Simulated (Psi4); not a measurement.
# AlGeNH4O (SMILES [NH2][GeH]1[O][AlH]1) at DSD-PBEP86/6-31G(d) (density fitting for correlation, spherical functions)

What is the vertical ionisation energy of AlGeNH4O at DSD-PBEP86/6-31G* (density fitting for correlation, spherical functions)? 

Program for the calculation: Psi4 1.11.

## 1. The system as given

AlGeNH4O: 8 atoms, total charge 0, spin state singlet. As SMILES, `[NH2][GeH]1[O][AlH]1`. The shape is that of a PBE0-D4/def2-TZVP optimisation. This is one conformer, not always the lowest.

Bond lengths: N1–Ge2 1.822 Å, Ge2–O3 1.896 Å, Ge2–Al4 2.331 Å, O3–Al4 1.699 Å, N1–H5 1.009 Å, N1–H6 1.008 Å, Ge2–H7 1.543 Å, Al4–H8 1.577 Å. Some angles: N1–Ge2–O3 114.7°, N1–Ge2–Al4 126.9°, O3–Ge2–Al4 46.0°, Ge2–O3–Al4 80.7°, Ge2–Al4–O3 53.4°, N1–Ge2–H7 103.9°, O3–Ge2–H7 108.8°, Al4–Ge2–H7 128.4°, Ge2–N1–H5 116.8°, Ge2–N1–H6 117.5°.

## 2. A single-point energy at DSD-PBEP86/6-31G(d) (density fitting for correlation, spherical functions)

algeh4no_ase.py

```python
import numpy as np
from ase.calculators.psi4 import Psi4
from ase import Atoms

atoms = Atoms(['N', 'Ge', 'O', 'Al', 'H', 'H', 'H', 'H'], positions=[
    [-1.000700, 1.330400, 0.514400],
    [0.239100, 0.000100, 0.626900],
    [1.177500, -0.346000, -0.983500],
    [0.431500, -1.856900, -0.769100],
    [-0.662600, 2.276400, 0.611900],
    [-1.682100, 1.271200, -0.226100],
    [1.237900, 0.511900, 1.685400],
    [0.351700, -3.244100, -1.515600],
])
calc = Psi4(atoms=atoms, method='dsd-pbep86', basis='6-31G*', memory='2200MB', num_threads=1, charge=0, multiplicity=1, label='psi4-calc')
calc.psi4.set_options({'puream': True, 'e_convergence': 1e-09, 'd_convergence': 1e-08, 'scf_type': 'pk', 'dft_radial_points': 99, 'dft_spherical_points': 590, 'num_frozen_docc': 16})
atoms.calc = calc

print(f'energy: {atoms.get_potential_energy():.6f} eV')
```

On the command line:

```bash
python algeh4no_ase.py
```

psi4-calc.dat:

```text
[...]
  Running in c1 symmetry.
[...]
  Nuclear repulsion =  340.293350251446270
[...]
  Multiplicity = 1
[...]
  Nalpha       = 32
  Nbeta        = 32
[...]
    Number of basis functions: 86
[...]
   @RKS iter   1: -2448.49955977285845   -3.01717e+00   2.91352e-02 ADIIS/DIIS
[...]
   @RKS iter  13: -2449.83275248275413   -9.54969e-12   6.99973e-09 DIIS
[...]
    Orbital Energies [Eh]
    ---------------------
    Doubly Occupied:
       1A   -402.971842     2A    -57.627795     3A    -51.352831
       4A    -45.587652     5A    -45.586515     6A    -45.586110
       7A    -20.023038     8A    -15.107739     9A     -6.877510
      10A     -4.919578    11A     -4.917444    12A     -4.916563
      13A     -4.648345    14A     -3.043426    15A     -3.040263
      16A     -3.039603    17A     -1.495936    18A     -1.493895
      19A     -1.490225    20A     -1.488713    21A     -1.487085
      22A     -1.126099    23A     -1.024846    24A     -0.636792
      25A     -0.595194    26A     -0.515541    27A     -0.483782
      28A     -0.452344    29A     -0.433714    30A     -0.390460
      31A     -0.354561    32A     -0.287556
[...]
  @RKS Final Energy: -2449.83275248275413
   => Energetics <=
    Nuclear Repulsion Energy =            340.2933502514462702
    One-Electron Energy =               -4091.3095328865074407
    Two-Electron Energy =                1333.7382230551484099
    DFT Exchange-Correlation Energy =     -32.5547929028412355
    Empirical Dispersion Energy =           0.0000000000000000
    VV10 Nonlocal Energy =                  0.0000000000000000
    Total Energy =                      -2449.8327524827541311
[...]
 Multipole Moments:
 ------------------------------------------------------------------------------------
     Multipole            Electronic (a.u.)      Nuclear  (a.u.)        Total (a.u.)
 ------------------------------------------------------------------------------------
 L = 1.  Multiply by 2.5417464519 to convert [e a0] to [Debye]
 Dipole X            :          1.2382640           -1.7206821           -0.4824182
 Dipole Y            :         -1.1574210            0.7239704           -0.4334506
 Dipole Z            :          3.7894249           -3.7933523           -0.0039274
 Magnitude           :                                                    0.6485539
[...]
```

Standard output:

```text
energy: -66672.704987 eV
```

Run time: 17 s. Hardware: 1 thread of Intel Xeon Platinum 8259CL at 2.50GHz (Skylake/Cascade Lake), shared host; peak memory 1.2 GiB.

## 3. The doublet cation

job.dat

```
memory 2200 mb

molecule molecule1 {
  1 2
  N     -1.89104893     2.51409164     0.97207512
  Ge     0.45183352     0.00018897     1.18466931
  O      2.22515251    -0.65384524    -1.85854564
  Al     0.81541682    -3.50903244    -1.45338836
  H     -1.25213253     4.30177255     1.15632342
  H     -3.17870831     2.40221985    -0.42726708
  H      2.33929197     0.96735080     3.18494441
  H      0.66461668    -6.13046052    -2.86406891
  units bohr
  symmetry c1
}

set basis 6-31G*
set reference uks
set puream true
set e_convergence 1e-09
set d_convergence 1e-08
set scf_type pk
set dft_radial_points 99
set dft_spherical_points 590
set num_frozen_docc 16
set maxiter 100

energy_value, wavefunction = energy('dsd-pbep86', return_wfn=True)
```

On the command line:

```bash
psi4 -i job.dat -o job.out -n 1
```

job.out:

```text
[...]
  Running in c1 symmetry.
[...]
  Nuclear repulsion =  340.293350484483199
[...]
  Multiplicity = 2
[...]
  Nalpha       = 32
  Nbeta        = 31
[...]
    Number of basis functions: 86
[...]
   @UKS iter   1: -2448.32704374431796   -2.84465e+00   2.86137e-02 DIIS/ADIIS
[...]
   @UKS iter  23: -2449.54418263264142   -2.27374e-12   4.02001e-09 DIIS
[...]
   @S^2 Observed:                7.726396683E-01
[...]
    Orbital Energies [Eh]
    ---------------------
    Alpha Occupied:
       1A   -403.213655     2A    -57.873322     3A    -51.594833
       4A    -45.830543     5A    -45.827984     6A    -45.827672
       7A    -20.317193     8A    -15.305286     9A     -7.119792
      10A     -5.163865    11A     -5.158806    12A     -5.157012
      13A     -4.892721    14A     -3.286685    15A     -3.286414
      16A     -3.282932    17A     -1.738719    18A     -1.735394
      19A     -1.731476    20A     -1.731312    21A     -1.728653
      22A     -1.425638    23A     -1.217497    24A     -0.882065
      25A     -0.791898    26A     -0.773447    27A     -0.730748
      28A     -0.701701    29A     -0.663101    30A     -0.634317
      31A     -0.570456    32A     -0.548746
[...]
  @UKS Final Energy: -2449.54418263264142
   => Energetics <=
    Nuclear Repulsion Energy =            340.2933504844831987
    One-Electron Energy =               -4076.2093726767657245
    Two-Electron Energy =                1318.8357690237303359
    DFT Exchange-Correlation Energy =     -32.4639294640891833
    Empirical Dispersion Energy =           0.0000000000000000
    VV10 Nonlocal Energy =                  0.0000000000000000
    Total Energy =                      -2449.5441826326414230
  UHF NO Occupations:
  HONO-2 :   30  A 1.9994403
  HONO-1 :   31  A 1.9903424
[...]
 Multipole Moments:
 ------------------------------------------------------------------------------------
     Multipole            Electronic (a.u.)      Nuclear  (a.u.)        Total (a.u.)
 ------------------------------------------------------------------------------------
 L = 1.  Multiply by 2.5417464519 to convert [e a0] to [Debye]
 Dipole X            :          1.3063637           -1.7206821           -0.4143185
 Dipole Y            :         -2.0555688            0.7239704           -1.3315984
 Dipole Z            :          3.4617695           -3.7933523           -0.3315828
 Magnitude           :                                                    1.4334438
[...]
```

Run time: 37 s. Hardware: 1 thread of Intel Xeon Platinum 8259CL at 2.50GHz (Skylake/Cascade Lake), shared host; peak memory 1.2 GiB.

## 4. Outcome

At DSD-PBEP86/6-31G* (density fitting for correlation, spherical functions), 16 core orbitals frozen:

| quantity | value |
| --- | --- |
| singlet AlGeNH4O: total energy | -2450.17674 Eh |
| singlet AlGeNH4O: HOMO energy (SCF part's orbitals) | -7.82 eV |
| singlet AlGeNH4O: LUMO energy (SCF part's orbitals) | 0.38 eV |
| singlet AlGeNH4O: HOMO–LUMO gap (SCF part's orbitals) | 8.21 eV |
| doublet cation: total energy | -2449.87480 Eh |
| doublet cation: HOMO energy (SCF part's orbitals) (highest over α and β) | -14.78 eV |
| doublet cation: LUMO energy (SCF part's orbitals) (lowest over α and β) | -7.83 eV |
| doublet cation: ⟨S²⟩ | 0.773 |
| vertical ionisation energy (to the doublet cation) | 8.216 eV |

**Reading.** Removing an electron at fixed nuclei costs 8.22 eV (793 kJ/mol). −ε(HOMO) before ionisation, 7.82 eV, is 0.39 eV below this ionisation energy.
